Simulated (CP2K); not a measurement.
**C2H8FNSi (SMILES FCNC[SiH3]), step by step**

We compute a geometry optimisation (GFN2-xTB), then a short trajectory (GFN2-xTB) of C2H8FNSi. 

Program for the calculation: CP2K 2026.2.

4 further runs of the same task are left out: 1 that didn't finish, 3 set aside as unsound or not needed.

## (1) The molecule

C2H8FNSi has 13 atoms, charge 0, and is taken as a singlet. As SMILES, `FCNC[SiH3]`. The shape comes from a force field and isn't a relaxed structure. This is one conformer, not always the lowest. The run starts from this shape.

Bond lengths: F1–C2 1.302 Å, C2–N3 1.447 Å, N3–C4 1.430 Å, C4–Si5 1.882 Å, C2–H6 1.110 Å, C2–H7 1.110 Å, N3–H8 0.983 Å, C4–H9 1.047 Å, C4–H10 1.166 Å, Si5–H11 1.455 Å, Si5–H12 1.491 Å, Si5–H13 1.433 Å. Some angles: F1–C2–N3 105.4°, C2–N3–C4 112.6°, N3–C4–Si5 113.8°, F1–C2–H6 110.8°, F1–C2–H7 108.9°, N3–C2–H6 113.4°, N3–C2–H7 111.0°, C2–N3–H8 106.9°, C4–N3–H8 114.3°, N3–C4–H9 112.1°.

## (2) A structure relaxation at GFN2-xTB (run 1)

mol.inp reads:

```
&GLOBAL
   PROJECT mol
   RUN_TYPE GEO_OPT
   PRINT_LEVEL LOW
&END GLOBAL
&FORCE_EVAL
   METHOD QS
   &DFT
      CHARGE 0
      MULTIPLICITY 1
      ! Quickstep
      &QS
         METHOD XTB
         EPS_DEFAULT 1.0E-10
         &XTB
            GFN_TYPE TBLITE
            &TBLITE
               METHOD GFN2
            &END TBLITE
            CHECK_ATOMIC_CHARGES F
         &END XTB
      &END QS
      &POISSON
         PERIODIC NONE
         POISSON_SOLVER ANALYTIC
      &END POISSON
      &SCF
         SCF_GUESS ATOMIC
         EPS_SCF 1.0E-06
         MAX_SCF 150
         ADDED_MOS 8
         &DIAGONALIZATION
            ALGORITHM STANDARD
         &END DIAGONALIZATION
         &MIXING
            METHOD DIRECT_P_MIXING
            ALPHA 0.4
         &END MIXING
         &SMEAR ON
            METHOD FERMI_DIRAC
            ELECTRONIC_TEMPERATURE [K] 300
         &END SMEAR
      &END SCF
      ! extra output
      &PRINT
         &MOMENTS
            PERIODIC F
            REFERENCE COM
            MAX_MOMENT 1
         &END MOMENTS
         &MULLIKEN OFF
         &END MULLIKEN
         &HIRSHFELD OFF
         &END HIRSHFELD
      &END PRINT
   &END DFT
   ! atoms, cell and kinds
   &SUBSYS
      &CELL
         ABC [angstrom] 15 17.1 16.9
         PERIODIC NONE
      &END CELL
      &COORD
         F     -1.320900     1.580200     1.395200
         C     -0.022500     1.534700     1.304400
         N      0.281900     0.212900     0.801500
         C     -0.089500     0.048400    -0.569600
         Si     0.298500    -1.658300    -1.260800
         H      0.356100     2.350900     0.655100
         H      0.414700     1.687200     2.313500
         H     -0.139200    -0.430200     1.413900
         H      0.286700     0.815900    -1.173700
         H     -1.250600     0.151300    -0.586100
         H     -0.264900    -1.817800    -2.592500
         H     -0.253200    -2.711800    -0.360700
         H      1.723300    -1.798200    -1.325400
      &END COORD
      &TOPOLOGY
         &CENTER_COORDINATES
         &END CENTER_COORDINATES
      &END TOPOLOGY
   &END SUBSYS
&END FORCE_EVAL
&MOTION
   &GEO_OPT
      OPTIMIZER BFGS
      MAX_ITER 100
      MAX_FORCE 4.5E-04
      RMS_FORCE 3.0E-04
   &END GEO_OPT
   ! extra output
   &PRINT
      &TRAJECTORY
         &EACH
            GEO_OPT 1
         &END EACH
      &END TRAJECTORY
      &FORCES ON
         &EACH
            GEO_OPT 1
         &END EACH
      &END FORCES
      &RESTART OFF
      &END RESTART
      &RESTART_HISTORY OFF
      &END RESTART_HISTORY
   &END PRINT
&END MOTION
```

Command:

```bash
$ OMP_NUM_THREADS=1 cp2k.psmp -i mol.inp > mol.out 2>&1
```

What it wrote:

```text
CP2K| version string:                                       CP2K version 2026.2
[...]
 GLOBAL| Method name                                                        CP2K
[...]
 GLOBAL| Run type                                                        GEO_OPT
[...]
                             - Atoms:                                         13
[...]
                             - Spherical basis functions:                     33
[...]
 Number of electrons:                                                         32
[...]
  *** SCF run converged in    16 steps ***
[...]
 ENERGY| Total FORCE_EVAL ( QS ) energy [hartree]            -17.716194946859122
[...]
 OPT| Step number                                                              0
[...]
 OPT| Total energy [hartree]                                      -17.7161949469
[...]
 OPT| Step number                                                             29
[...]
 OPT| Total energy [hartree]                                      -17.7336526113
[...]
 OPT| Step number                                                             30
[...]
 OPT| Total energy [hartree]                                      -17.7336531005
[...]
 ***                    GEOMETRY OPTIMIZATION COMPLETED                      ***
[...]
  *** SCF run converged in     1 steps ***
[...]
  Fermi energy:                                                -0.21839819492067
[...]
 TB_DIPOLE| Moment [Debye]          1.92843897      -1.67188267      -1.07641476
 TB_DIPOLE| Derivative [a.u.]       0.00000000       0.00000000       0.00000000
 ENERGY| Total FORCE_EVAL ( QS ) energy [hartree]            -17.733653100452671
[...]
```

Wall time 2 s (1 thread of Arm Neoverse N1, shared host); peak memory 0.14 GiB.

Steps, from the record of the run:

| step | energy from the first frame kept (eV) | largest force (eV/Å) |
| --- | --- | --- |
| 1 | 0.0000 | 2.2564 |
| 3 | -0.2132 | 0.5730 |
| 5 | -0.2271 | 0.0822 |
| 7 | -0.2287 | 0.0689 |
| 9 | -0.2303 | 0.0651 |
| 11 | -0.2313 | 0.0375 |
| 13 | -0.2318 | 0.0370 |
| 15 | -0.2320 | 0.0193 |
| 17 | -0.2321 | 0.0193 |
| 19 | -0.2324 | 0.0487 |
| 21 | -0.2327 | 0.0274 |
| 23 | -0.2328 | 0.0203 |
| 25 | -0.2329 | 0.0110 |
| 27 | -0.2330 | 0.0153 |
| 29 | -0.2330 | 0.0112 |
| 31 | -0.2330 | 0.0032 |

After the run. Bond lengths: F1–C2 1.406 Å, C2–N3 1.405 Å, N3–C4 1.459 Å, C4–Si5 1.905 Å, C2–H6 1.095 Å, C2–H7 1.095 Å, N3–H8 1.014 Å, C4–H9 1.093 Å, C4–H10 1.100 Å, Si5–H11 1.463 Å, Si5–H12 1.466 Å, Si5–H13 1.461 Å. Some angles: F1–C2–N3 113.6°, C2–N3–C4 115.4°, N3–C4–Si5 110.4°, F1–C2–H6 105.3°, F1–C2–H7 105.2°, N3–C2–H6 110.6°, N3–C2–H7 110.9°, C2–N3–H8 111.0°, C4–N3–H8 110.6°, N3–C4–H9 107.0°.

## (3) A short trajectory at GFN2-xTB (NVE dynamics) (run 2)

calc.py reads:

```python
import numpy as np
from ase import Atoms
from ase.calculators.cp2k import CP2K
from ase import units
from ase.md.verlet import VelocityVerlet
from ase.md.velocitydistribution import MaxwellBoltzmannDistribution, Stationary, ZeroRotation

atoms = Atoms(['F', 'C', 'N', 'C', 'Si', 'H', 'H', 'H', 'H', 'H', 'H', 'H', 'H'],
              positions=[(5.940191, 10.466059, 10.132355),
                         (7.309007, 10.241568, 9.900931),
                         (7.586042, 8.980980, 9.344716),
                         (7.083428, 8.768859, 7.991950),
                         (7.606347, 7.052232, 7.352451),
                         (7.622308, 11.039987, 9.219673),
                         (7.787939, 10.350538, 10.879600),
                         (7.277080, 8.236806, 9.960186),
                         (7.517825, 9.550810, 7.363234),
                         (5.992360, 8.894446, 7.939823),
                         (7.144830, 6.916323, 5.970370),
                         (6.977011, 6.025275, 8.188242),
                         (9.060430, 6.937205, 7.434811)])
atoms.set_cell([15.1, 17.0, 16.9])
atoms.center()
cp2k_input = """
&FORCE_EVAL
  METHOD QS
  &DFT
    # Quickstep
    &QS
      METHOD XTB
      EPS_DEFAULT 1.0E-10
      &XTB
        GFN_TYPE TBLITE
        &TBLITE
          METHOD GFN2
        &END TBLITE
        CHECK_ATOMIC_CHARGES F
      &END XTB
    &END QS
    &POISSON
      PERIODIC NONE
      POISSON_SOLVER ANALYTIC
    &END POISSON
    # SCF settings
    &SCF
      SCF_GUESS ATOMIC
      EPS_SCF 1.0E-06
      MAX_SCF 150
      ADDED_MOS 8
      &DIAGONALIZATION
        ALGORITHM STANDARD
      &END DIAGONALIZATION
      &MIXING
        METHOD DIRECT_P_MIXING
        ALPHA 0.4
      &END MIXING
      &SMEAR ON
        METHOD FERMI_DIRAC
        ELECTRONIC_TEMPERATURE [K] 300
      &END SMEAR
    &END SCF
    &PRINT
      &MOMENTS
        PERIODIC F
        REFERENCE COM
        MAX_MOMENT 1
      &END MOMENTS
      &MULLIKEN OFF
      &END MULLIKEN
      &HIRSHFELD OFF
      &END HIRSHFELD
    &END PRINT
  &END DFT
  # atoms, cell and kinds
  &SUBSYS
  &END SUBSYS
&END FORCE_EVAL
"""
calc = CP2K(command="cp2k.psmp -s", label="calc", inp=cp2k_input, basis_set=None, basis_set_file=None, potential_file=None, pseudo_potential=None, xc=None, cutoff=None, max_scf=None, charge=None, uks=False,
            force_eval_method=None, print_level="LOW", poisson_solver=None, stress_tensor=False)
atoms.calc = calc
MaxwellBoltzmannDistribution(atoms, temperature_K=500, rng=np.random.default_rng(9019))
Stationary(atoms)
ZeroRotation(atoms)
dyn = VelocityVerlet(atoms, timestep=0.25 * units.fs, trajectory="md.traj")
def report():
    print(f"{dyn.nsteps:4d} {atoms.get_potential_energy():16.6f} {atoms.get_kinetic_energy():10.6f} {atoms.get_temperature():8.1f}")
dyn.attach(report)
print("step   Epot/eV   Ekin/eV   T/K")
dyn.run(30)
```

Command:

```bash
$ OMP_NUM_THREADS=1 python calc.py
```

What it wrote:

```text
calc.py:82: DeprecationWarning: Use thermalize_momenta
  MaxwellBoltzmannDistribution(atoms, temperature_K=500, rng=np.random.default_rng(9019))
step   Epot/eV   Ekin/eV   T/K
   0      -482.557242   0.911140    542.2
   1      -482.550896   0.904789    538.4
   2      -482.532022   0.885957    527.2
   3      -482.501400   0.855424    509.1
   4      -482.460569   0.814728    484.8
   5      -482.411775   0.766108    455.9
   6      -482.357850   0.712382    423.9
   7      -482.302002   0.656741    390.8
   8      -482.247550   0.602484    358.5
   9      -482.197614   0.552714    328.9
  10      -482.154812   0.510028    303.5
  11      -482.121000   0.476275    283.4
  12      -482.097113   0.452386    269.2
  13      -482.083125   0.438339    260.9
  14      -482.078128   0.433241    257.8
  15      -482.080524   0.435509    259.2
  16      -482.088278   0.443126    263.7
  17      -482.099185   0.453902    270.1
  18      -482.111113   0.465718    277.2
  19      -482.122189   0.476706    283.7
  20      -482.130909   0.485365    288.8
  21      -482.136186   0.490608    292.0
  22      -482.137349   0.491760    292.6
  23      -482.134106   0.488525    290.7
  24      -482.126490   0.480936    286.2
  25      -482.114821   0.469305    279.3
  26      -482.099654   0.454190    270.3
  27      -482.081755   0.436353    259.7
  28      -482.062071   0.416739    248.0
  29      -482.041692   0.396437    235.9
  30      -482.021813   0.376636    224.1
```

calc.out:

```text
CP2K| version string:                                       CP2K version 2026.2
 CP2K| Input file name                                                  calc.inp

[... 116 lines left out ...]
  Fermi energy:                                                -0.21839815019675
[... 51 lines left out ...]
 TB_DIPOLE| Ref. Point [Bohr]      13.59017167      16.55925842      16.52137346
[... 63 lines left out ...]
  Step     Update method      Time    Convergence         Total energy    Change
[... 62 lines left out ...]
  Electrostatic energy:                                         0.04434788826042
[... 50 lines left out ...]
  Fermi energy:                                                -0.22063387281580
[... 51 lines left out ...]
 TB_DIPOLE| Ref. Point [Bohr]      13.59017183      16.55925834      16.52137336
[... 63 lines left out ...]
  Step     Update method      Time    Convergence         Total energy    Change
[... 11 lines left out ...]
  *** SCF run converged in     9 steps ***

  Core Hamiltonian energy:                                    -17.92634874877152
  Repulsive potential energy:                                   0.16637393204921
  Electrostatic energy:                                         0.04470801655538
  Self-consistent dispersion energy:                           -0.00700957225218
  Non-self consistent dispersion energy:                        0.00000424948809
  Correction for halogen bonding:                               0.00000000000000
  Electronic entropic energy:                                  -0.00000000000000
  Fermi energy:                                                -0.22211325445541

  Total energy:
```

Wall time 3.3 s (1 thread of Arm Neoverse N1, shared host); peak memory 0.14 GiB.

Steps, from the record of the run:

| step | potential energy change (eV) | largest force (eV/Å) | temperature (K) |
| --- | --- | --- | --- |
| 0 | 0.0000 | 0.0032 | 542 |
| 2 | 0.0252 | 0.6283 | 527 |
| 4 | 0.0967 | 1.2331 | 485 |
| 6 | 0.1994 | 1.8609 | 424 |
| 8 | 0.3097 | 2.4500 | 359 |
| 10 | 0.4024 | 2.8572 | 304 |
| 12 | 0.4601 | 2.9901 | 269 |
| 14 | 0.4791 | 2.8173 | 258 |
| 16 | 0.4690 | 2.4261 | 264 |
| 18 | 0.4461 | 1.9761 | 277 |
| 20 | 0.4263 | 1.6469 | 289 |
| 22 | 0.4199 | 1.6860 | 293 |
| 24 | 0.4308 | 2.0602 | 286 |
| 26 | 0.4576 | 2.5268 | 270 |
| 28 | 0.4952 | 3.0342 | 248 |
| 30 | 0.5354 | 3.5141 | 224 |

## (4) What came out

```
                                                  quantity         value
                  run 1, GFN2-xTB: total energy at the end  -17.73365 Eh
run 1, GFN2-xTB: dipole moment (from atomic charges alone)        2.77 D
       run 2, GFN2-xTB: potential energy of the last frame  -17.71398 Eh
```

The dipole (run 1, GFN2-xTB) comes from point charges on the atoms alone, without atomic dipoles, so it is partial. The optimisation (run 1, GFN2-xTB) took 30 steps and changed the energy by -0.475 eV. The run spans only 8 fs, so it is not equilibrated: the temperature averages 270 K over its second half, against 542 K at the start, as kinetic energy flows into the vibrations of a start near a minimum.
